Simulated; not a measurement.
**CH5ClSi2: an energy map over two coordinates**

Aim: map the energy of CH₅ClSi₂, SMILES [SiH3]C=[SiH]Cl over two coordinates, and find its wells, ridges and stiffness.

Computed with an electronic-structure code. Level: RKS SPW92 (LDA)/def2-TZVP.

## Step 1: Where the work starts

SMILES `[SiH3]C=[SiH]Cl`, 9 atoms, charge 0, spin multiplicity 1.

Atoms are counted from 1 here; the program's logs count them from 0.

Bond lengths: Si1–C2 1.858 Å, Si1–H5 1.509 Å, Si1–H6 1.509 Å, Si1–H7 1.504 Å, C2–Si3 1.716 Å, C2–H8 1.106 Å, Si3–Cl4 2.060 Å, Si3–H9 1.492 Å. Angles: C2–Si1–H5 111.4°, C2–Si1–H6 111.3°, C2–Si1–H7 110.0°, H5–Si1–H6 106.9°, H5–Si1–H7 108.6°, H6–Si1–H7 108.6°, Si1–C2–Si3 127.2°, Si1–C2–H8 118.8°, Si3–C2–H8 114.1°, C2–Si3–Cl4 123.5°, C2–Si3–H9 126.6°, Cl4–Si3–H9 109.9°.

As a file:

```xyz
9
CH5ClSi2
Si   -0.53685    1.03876   -0.87480
C    -0.55685   -0.28530    0.42883
Si    0.77474   -1.21405    0.98313
Cl    2.69179   -1.00032    0.25942
H    -1.45094    0.69197   -2.02416
H    -1.00860    2.36078   -0.32122
H     0.85847    1.21285   -1.40820
H    -1.51508   -0.52986    0.92489
H     0.74329   -2.27484    2.03212
```

This geometry comes from a loose relaxation at PBE in a small basis, which is not shown.

## Step 2: Geometry optimisation

Input file input.yaml:

```yaml
crystal:
  periodic: [false, false, false]
  atoms:
    - { symbol: Si, position_ang: [-0.536847, 1.038761, -0.874802] }
    - { symbol: C, position_ang: [-0.556848, -0.285304, 0.428833] }
    - { symbol: Si, position_ang: [0.774744, -1.214049, 0.983125] }
    - { symbol: Cl, position_ang: [2.691791, -1.000317, 0.259416] }
    - { symbol: H, position_ang: [-1.450943, 0.691974, -2.024161] }
    - { symbol: H, position_ang: [-1.008604, 2.360779, -0.321221] }
    - { symbol: H, position_ang: [0.858475, 1.212851, -1.408203] }
    - { symbol: H, position_ang: [-1.515082, -0.529857, 0.924891] }
    - { symbol: H, position_ang: [0.743293, -2.274838, 2.032124] }
basis:
  gaussian: { orbitals: def2-TZVP }
hamiltonian:
  xc: lda
output:
  forces: true
relax:
  f_tol: 0.003
  max_steps: 120
```

Command:

```console
$ dft run input.yaml --threads 1 --pin off --max-ram 2560MiB --backend cpu --events-out ev --progress --plain --runs-dir out
```

Log:

```text
Warning: RAYON_NUM_THREADS=1 ignored (pool sized by the plan → 1); use --threads N
The last accepted step is kept in <dir> (removed where the run ends without a failure and the disk answers)
Engine: dft, aarch64-unknown-linux-gnu
Functional definition: SPW92
  exchange = slater_x
  correlation = pw_c
1160 factors; their error is unknown
mean field evaluation 1: about -29268.5722 eV, gradient 7.6e1 eV
mean field evaluation 2: about -29200.6595 eV, gradient 1.4e2 eV
mean field evaluation 4: about -29282.6153 eV, gradient 1.5e1 eV
mean field evaluation 8: about -29283.2505 eV, gradient 1.3e-1 eV
mean field evaluation 16: about -29283.2338 eV, gradient 1.9e-3 eV
mean field -29283.23376645 eV, -1076.1389920281 hartree, gradient 2.3e-5 eV, S^2 0.000000; 0 other end points of the search recorded, 0 dependent functions left out
the calculation of the forces begins
reference -29283.23380872 eV, -1076.1389935818 hartree; 28, 28 occupied and 144, 144 virtual orbitals, 1160 factors
relax step   1: F+E_penalty+E_count = -29283.23376645 eV  Δ(F+E_penalty+E_count) = +0.000e0 eV  max|allowed force component| = 6.509e-1 eV/Å  Δτ_max = 0.0000 Å  (30 SCF iters, accepted)
these checks for a lower state are left out or cut short: starts, cluster_reference, orbital_swaps, neighbouring_geometries, increment
1160 factors; their error is unknown
mean field -29283.26680794 eV, -1076.1402062805 hartree, gradient 1.5e-5 eV, S^2 0.000000; 0 other end points of the search recorded, 0 dependent functions left out
the calculation of the forces begins
reference -29283.26684989 eV, -1076.1402078222 hartree; 28, 28 occupied and 144, 144 virtual orbitals, 1160 factors
relax step   2: F+E_penalty+E_count = -29283.26680794 eV  Δ(F+E_penalty+E_count) = -3.304e-2 eV  max|allowed force component| = 1.992e-1 eV/Å  Δτ_max = 0.0481 Å  (32 SCF iters, accepted)
these checks for a lower state are left out or cut short: starts, cluster_reference, orbital_swaps, neighbouring_geometries, increment
1160 factors; their error is unknown
mean field evaluation 32: about -29283.2712 eV, gradient 1.5e-3 eV
mean field -29283.27124506 eV, -1076.1403693419 hartree, gradient 1.8e-5 eV, S^2 0.000000; 0 other end points of the search recorded, 0 dependent functions left out
the calculation of the forces begins
reference -29283.27128692 eV, -1076.1403708801 hartree; 28, 28 occupied and 144, 144 virtual orbitals, 1160 factors
relax step   3: F+E_penalty+E_count = -29283.27124506 eV  Δ(F+E_penalty+E_count) = -4.437e-3 eV  max|allowed force component| = 1.881e-2 eV/Å  Δτ_max = 0.0198 Å  (32 SCF iters, accepted)
these checks for a lower state are left out or cut short: starts, cluster_reference, orbital_swaps, neighbouring_geometries, increment
1160 factors; their error is unknown
mean field -29283.27137215 eV, -1076.1403740122 hartree, gradient 2.3e-5 eV, S^2 0.000000; 0 other end points of the search recorded, 0 dependent functions left out
the calculation of the forces begins
reference -29283.27141400 eV, -1076.1403755501 hartree; 28, 28 occupied and 144, 144 virtual orbitals, 1160 factors
relax step   4: F+E_penalty+E_count = -29283.27137215 eV  Δ(F+E_penalty+E_count) = -1.271e-4 eV  max|allowed force component| = 1.915e-2 eV/Å  Δτ_max = 0.0052 Å  (23 SCF iters, accepted)
these checks for a lower state are left out or cut short: starts, cluster_reference, orbital_swaps, neighbouring_geometries, increment
1160 factors; their error is unknown
mean field -29283.27150412 eV, -1076.1403788620 hartree, gradient 2.0e-5 eV, S^2 0.000000; 0 other end points of the search recorded, 0 dependent functions left out
the calculation of the forces begins
reference -29283.27154594 eV, -1076.1403803990 hartree; 28, 28 occupied and 144, 144 virtual orbitals, 1160 factors
relax step   5: F+E_penalty+E_count = -29283.27150412 eV  Δ(F+E_penalty+E_count) = -1.320e-4 eV  max|allowed force component| = 1.535e-2 eV/Å  Δτ_max = 0.0116 Å  (32 SCF iters, accepted)
these checks for a lower state are left out or cut short: starts, cluster_reference, orbital_swaps, neighbouring_geometries, increment
1160 factors; their error is unknown
mean field -29283.27152778 eV, -1076.1403797316 hartree, gradient 1.1e-5 eV, S^2 0.000000; 0 other end points of the search recorded, 0 dependent functions left out
the calculation of the forces begins
reference -29283.27156959 eV, -1076.1403812681 hartree; 28, 28 occupied and 144, 144 virtual orbitals, 1160 factors
relax step   6: F+E_penalty+E_count = -29283.27152778 eV  Δ(F+E_penalty+E_count) = -2.366e-5 eV  max|allowed force component| = 7.399e-3 eV/Å  Δτ_max = 0.0053 Å  (24 SCF iters, accepted)
these checks for a lower state are left out or cut short: starts, cluster_reference, orbital_swaps, neighbouring_geometries, increment
1160 factors; their error is unknown
mean field -29283.27152861 eV, -1076.1403797622 hartree, gradient 4.8e-6 eV, S^2 0.000000; 0 other end points of the search recorded, 0 dependent functions left out
the calculation of the forces begins
reference -29283.27157042 eV, -1076.1403812987 hartree; 28, 28 occupied and 144, 144 virtual orbitals, 1160 factors
relax step   7: F+E_penalty+E_count = -29283.27152861 eV  Δ(F+E_penalty+E_count) = -8.337e-7 eV  max|allowed force component| = 8.401e-3 eV/Å  Δτ_max = 0.0010 Å  (22 SCF iters, accepted)
these checks for a lower state are left out or cut short: starts, cluster_reference, orbital_swaps, neighbouring_geometries, increment
1160 factors; their error is unknown
mean field evaluation 64: about -29283.2715 eV, gradient 2.1e-5 eV
mean field -29283.27152666 eV, -1076.1403796902 hartree, gradient 2.1e-5 eV, S^2 0.000000; 0 other end points of the search recorded, 0 dependent functions left out
the calculation of the forces begins
reference -29283.27156846 eV, -1076.1403812264 hartree; 28, 28 occupied and 144, 144 virtual orbitals, 1160 factors
relax step   8: F+E_penalty+E_count = -29283.27152666 eV  Δ(F+E_penalty+E_count) = +1.959e-6 eV  max|allowed force component| = 3.984e-3 eV/Å  Δτ_max = 0.0027 Å  (23 SCF iters, rejected (line search))
these checks for a lower state are left out or cut short: starts, cluster_reference, orbital_swaps, neighbouring_geometries, increment
1160 factors; their error is unknown
mean field -29283.27153610 eV, -1076.1403800373 hartree, gradient 2.2e-5 eV, S^2 0.000000; 0 other end points of the search recorded, 0 dependent functions left out
the calculation of the forces begins
reference -29283.27157790 eV, -1076.1403815736 hartree; 28, 28 occupied and 144, 144 virtual orbitals, 1160 factors
relax step   9: F+E_penalty+E_count = -29283.27153610 eV  Δ(F+E_penalty+E_count) = -7.484e-6 eV  max|allowed force component| = 6.294e-4 eV/Å  Δτ_max = 0.0013 Å  (22 SCF iters, accepted)
1160 factors; their error is unknown
mean field -29283.27153610 eV, -1076.1403800373 hartree, gradient 2.1e-5 eV, S^2 0.000000; 1 other end points of the search recorded, 0 dependent functions left out
the calculation of the forces begins
reference -29283.27157790 eV, -1076.1403815736 hartree; 28, 28 occupied and 144, 144 virtual orbitals, 1160 factors
Total energy: -29283.27157790 eV, -1076.1403815736 hartree
Atom 0 at    -0.526018     1.015458    -0.855249 Å, force     0.000161    -0.000029    -0.000547 eV/Å
Atom 1 at    -0.568991    -0.283457     0.428623 Å, force    -0.000333     0.000515     0.000058 eV/Å
Atom 2 at     0.760122    -1.187180     0.961291 Å, force     0.000629    -0.000120     0.000291 eV/Å
Atom 3 at     2.630979    -0.950420     0.232558 Å, force    -0.000113     0.000022    -0.000006 eV/Å
Atom 4 at    -1.424355     0.680978    -2.008241 Å, force    -0.000042     0.000031     0.000092 eV/Å
Atom 5 at    -0.978098     2.339273    -0.315448 Å, force     0.000117    -0.000091     0.000171 eV/Å
Atom 6 at     0.872182     1.162156    -1.367694 Å, force    -0.000193    -0.000097     0.000125 eV/Å
Atom 7 at    -1.519039    -0.529454     0.921996 Å, force    -0.000156    -0.000179    -0.000084 eV/Å
Atom 8 at     0.753199    -2.247353     2.002167 Å, force    -0.000071    -0.000051    -0.000101 eV/Å
Dipole moment:     0.007396    -0.266010     0.258723 e Å
```

Run time: 59 s. Hardware: 1 thread of Arm Neoverse N1, shared host; peak memory 0.2 GiB.

Along the way:

```csv
step,energy from step 1 (eV),largest force component (eV/Å)
1,0.0000,0.6509
2,-0.0330,0.1992
3,-0.0375,0.0188
4,-0.0376,0.0191
5,-0.0377,0.0153
6,-0.0378,0.0074
7,-0.0378,0.0084
8,-0.0378,0.0040
9,-0.0378,0.0006
```

Close pairs (by a distance rule), those that changed most:

```csv
bond,before (Å),after (Å),change (Å)
Si3–Cl4,2.060,2.022,-0.039
Si1–C2,1.858,1.827,-0.031
C2–Si3,1.716,1.693,-0.022
Si1–H5,1.509,1.499,-0.010
Si1–H6,1.509,1.499,-0.009
C2–H8,1.106,1.098,-0.008
Si1–H7,1.504,1.496,-0.008
Si3–H9,1.492,1.486,-0.006
```

## Step 3: Plan of the scan

The axes are (1) umbrella angle at Si3 (between each of its bonds and their common axis; 90 is planar): 15 values from 66.0 to 114.0 °; (2) change of the bonds Si3–C2, Si3–Cl4, Si3–H9, all alike: 15 values from −0.191 to 0.295 Å.

Nothing else is relaxed (all other coordinates rigid). Energies count from the relaxed molecule at the same level. Points are written as (first, second).

Of the runs on the grid, 3 are shown in the steps below; the others differ only in the two coordinates.

## Step 4: Grid point (96.9°, −0.052 Å)

Input file input.yaml:

```yaml
crystal:
  periodic: [false, false, false]
  atoms:
    - { symbol: Si, position_ang: [-0.409265, 1.200623, -0.604765] }
    - { symbol: C, position_ang: [-0.482112, -0.181996, 0.587046] }
    - { symbol: Si, position_ang: [0.760122, -1.18718, 0.961291] }
    - { symbol: Cl, position_ang: [2.613738, -0.79549, 0.422453] }
    - { symbol: H, position_ang: [-1.394764, 1.019514, -1.720233] }
    - { symbol: H, position_ang: [-0.724349, 2.511397, 0.05162] }
    - { symbol: H, position_ang: [0.965026, 1.27964, -1.191421] }
    - { symbol: H, position_ang: [-1.419271, -0.391835, 1.120171] }
    - { symbol: H, position_ang: [0.785576, -2.084415, 2.079301] }
basis:
  gaussian: { orbitals: def2-TZVP }
hamiltonian:
  xc: lda
output:
  forces: true
```

Command:

```console
$ dft run input.yaml --threads 1 --pin off --max-ram 2560MiB --backend cpu --events-out ev --progress --plain --runs-dir out
```

Log:

```text
Warning: RAYON_NUM_THREADS=1 ignored (pool sized by the plan → 1); use --threads N
[... 4 set-up lines as earlier in the session ...]
1160 factors; their error is unknown
mean field evaluation 1: about -29267.7032 eV, gradient 7.9e1 eV
mean field evaluation 2: about -29205.7235 eV, gradient 1.4e2 eV
mean field evaluation 4: about -29282.5636 eV, gradient 1.4e1 eV
mean field evaluation 8: about -29283.0980 eV, gradient 1.1e-1 eV
mean field evaluation 16: about -29283.0798 eV, gradient 1.9e-3 eV
mean field -29283.07978060 eV, -1076.1333331527 hartree, gradient 3.1e-5 eV, S^2 0.000000; 0 other end points of the search recorded, 0 dependent functions left out
the calculation of the forces begins
reference -29283.07982276 eV, -1076.1333347018 hartree; 28, 28 occupied and 144, 144 virtual orbitals, 1160 factors
Total energy: -29283.07982276 eV, -1076.1333347018 hartree
Atom 0 at    -0.409265     1.200623    -0.604765 Å, force    -0.098716    -0.043274    -0.069674 eV/Å
Atom 1 at    -0.482112    -0.181996     0.587046 Å, force    -1.591972     1.206414    -0.448342 eV/Å
Atom 2 at     0.760122    -1.187180     0.961291 Å, force     0.645855    -0.358302     0.505882 eV/Å
Atom 3 at     2.613738    -0.795490     0.422453 Å, force     1.190220     0.065550    -0.521490 eV/Å
Atom 4 at    -1.394764     1.019514    -1.720233 Å, force     0.012403     0.031804    -0.018746 eV/Å
Atom 5 at    -0.724349     2.511397     0.051620 Å, force     0.001061    -0.014862     0.024834 eV/Å
Atom 6 at     0.965026     1.279640    -1.191421 Å, force    -0.005284     0.001900     0.002102 eV/Å
Atom 7 at    -1.419271    -0.391835     1.120171 Å, force    -0.082088    -0.019330    -0.137935 eV/Å
Atom 8 at     0.785576    -2.084415     2.079301 Å, force    -0.071479    -0.869901     0.663368 eV/Å
Dipole moment:     0.007518    -0.293132     0.204165 e Å
```

It took 5.9 s on 1 thread of Arm Neoverse N1, shared host; peak memory 0.19 GiB.

On the map this point reads 0.19 eV.

## Step 5: Point (110.6°, −0.052 Å)

Input file input.yaml:

```yaml
crystal:
  periodic: [false, false, false]
  atoms:
    - { symbol: Si, position_ang: [-0.17207, 1.549681, -0.116768] }
    - { symbol: C, position_ang: [-0.338212, 0.029849, 0.883163] }
    - { symbol: Si, position_ang: [0.760122, -1.18718, 0.961291] }
    - { symbol: Cl, position_ang: [2.595431, -0.494721, 0.782956] }
    - { symbol: H, position_ang: [-1.28628, 1.679605, -1.111721] }
    - { symbol: H, position_ang: [-0.202564, 2.779564, 0.740381] }
    - { symbol: H, position_ang: [1.127306, 1.517646, -0.858172] }
    - { symbol: H, position_ang: [-1.235104, -0.120713, 1.499148] }
    - { symbol: H, position_ang: [0.847855, -1.797958, 2.255462] }
basis:
  gaussian: { orbitals: def2-TZVP }
hamiltonian:
  xc: lda
output:
  forces: true
```

Command:

```console
$ dft run input.yaml --threads 1 --pin off --max-ram 2560MiB --backend cpu --events-out ev --progress --plain --runs-dir out
```

Log:

```text
Warning: RAYON_NUM_THREADS=1 ignored (pool sized by the plan → 1); use --threads N
[... 4 set-up lines as earlier in the session ...]
1160 factors; their error is unknown
mean field evaluation 1: about -29265.5782 eV, gradient 8.1e1 eV
mean field evaluation 2: about -29189.4360 eV, gradient 1.5e2 eV
mean field evaluation 4: about -29280.3956 eV, gradient 2.4e1 eV
mean field evaluation 8: about -29282.4121 eV, gradient 1.7e-1 eV
mean field evaluation 16: about -29282.3937 eV, gradient 1.8e-3 eV
mean field -29282.39365584 eV, -1076.1081185328 hartree, gradient 3.2e-5 eV, S^2 0.000000; 0 other end points of the search recorded, 0 dependent functions left out
the calculation of the forces begins
reference -29282.39369705 eV, -1076.1081200474 hartree; 28, 28 occupied and 144, 144 virtual orbitals, 1160 factors
Total energy: -29282.39369705 eV, -1076.1081200474 hartree
Atom 0 at    -0.172070     1.549681    -0.116768 Å, force    -0.113326     0.018963    -0.257577 eV/Å
Atom 1 at    -0.338212     0.029849     0.883163 Å, force    -2.194861     1.929649    -0.152590 eV/Å
Atom 2 at     0.760122    -1.187180     0.961291 Å, force     0.941903    -0.819688     0.668295 eV/Å
Atom 3 at     2.595431    -0.494721     0.782956 Å, force     1.957744     0.150609    -0.818637 eV/Å
Atom 4 at    -1.286280     1.679605    -1.111721 Å, force     0.002775     0.050838    -0.011523 eV/Å
Atom 5 at    -0.202564     2.779564     0.740381 Å, force    -0.012030    -0.060572     0.084010 eV/Å
Atom 6 at     1.127306     1.517646    -0.858172 Å, force    -0.040613     0.014048     0.007368 eV/Å
Atom 7 at    -1.235104    -0.120713     1.499148 Å, force    -0.271582    -0.054641    -0.301003 eV/Å
Atom 8 at     0.847855    -1.797958     2.255462 Å, force    -0.270009    -1.229205     0.781657 eV/Å
Dipole moment:    -0.138956    -0.256823     0.095531 e Å
```

Run time: 6 s. Hardware: 1 thread of Arm Neoverse N1, shared host; peak memory 0.19 GiB.

On the map this point reads 0.88 eV.

## Step 6: Grid point (90.0°, 0.017 Å)

Input file input.yaml:

```yaml
crystal:
  periodic: [false, false, false]
  atoms:
    - { symbol: Si, position_ang: [-0.539376, 1.024481, -0.860649] }
    - { symbol: C, position_ang: [-0.582344, -0.274415, 0.423243] }
    - { symbol: Si, position_ang: [0.760122, -1.18718, 0.961291] }
    - { symbol: Cl, position_ang: [2.646701, -0.948466, 0.226393] }
    - { symbol: H, position_ang: [-1.437693, 0.689968, -2.013647] }
    - { symbol: H, position_ang: [-0.991486, 2.348296, -0.320874] }
    - { symbol: H, position_ang: [0.858828, 1.171194, -1.373077] }
    - { symbol: H, position_ang: [-1.532394, -0.52042, 0.916608] }
    - { symbol: H, position_ang: [0.753112, -2.259511, 2.014049] }
basis:
  gaussian: { orbitals: def2-TZVP }
hamiltonian:
  xc: lda
output:
  forces: true
```

Command:

```console
$ dft run input.yaml --threads 1 --pin off --max-ram 2560MiB --backend cpu --events-out ev --progress --plain --runs-dir out
```

Log:

```text
Warning: RAYON_NUM_THREADS=1 ignored (pool sized by the plan → 1); use --threads N
[... 4 set-up lines as earlier in the session ...]
1160 factors; their error is unknown
mean field evaluation 1: about -29268.3183 eV, gradient 7.7e1 eV
mean field evaluation 2: about -29199.2090 eV, gradient 1.4e2 eV
mean field evaluation 4: about -29282.6231 eV, gradient 1.5e1 eV
mean field evaluation 8: about -29283.2798 eV, gradient 1.3e-1 eV
mean field evaluation 16: about -29283.2613 eV, gradient 1.9e-3 eV
mean field -29283.26128927 eV, -1076.1400034732 hartree, gradient 2.1e-5 eV, S^2 0.000000; 0 other end points of the search recorded, 0 dependent functions left out
the calculation of the forces begins
reference -29283.26133119 eV, -1076.1400050138 hartree; 28, 28 occupied and 144, 144 virtual orbitals, 1160 factors
Total energy: -29283.26133119 eV, -1076.1400050138 hartree
Atom 0 at    -0.539376     1.024481    -0.860649 Å, force     0.025256    -0.001735    -0.005492 eV/Å
Atom 1 at    -0.582344    -0.274415     0.423243 Å, force     0.418957    -0.273227     0.156981 eV/Å
Atom 2 at     0.760122    -1.187180     0.961291 Å, force    -0.149163     0.123823    -0.081592 eV/Å
Atom 3 at     2.646701    -0.948466     0.226393 Å, force    -0.309888    -0.033414     0.115085 eV/Å
Atom 4 at    -1.437693     0.689968    -2.013647 Å, force    -0.002254    -0.001959     0.002063 eV/Å
Atom 5 at    -0.991486     2.348296    -0.320874 Å, force    -0.001948    -0.001536     0.002689 eV/Å
Atom 6 at     0.858828     1.171194    -1.373077 Å, force    -0.000115     0.000003    -0.000000 eV/Å
Atom 7 at    -1.532394    -0.520420     0.916608 Å, force     0.012259    -0.018372     0.014489 eV/Å
Atom 8 at     0.753112    -2.259511     2.014049 Å, force     0.006895     0.206418    -0.204222 eV/Å
Dipole moment:    -0.002844    -0.265499     0.260960 e Å
```

Wall time 5.9 s (1 thread of Arm Neoverse N1, shared host); peak memory 0.19 GiB.

Energy on the map's scale: 0.010 eV.

(Continued in part 2 of 2.)
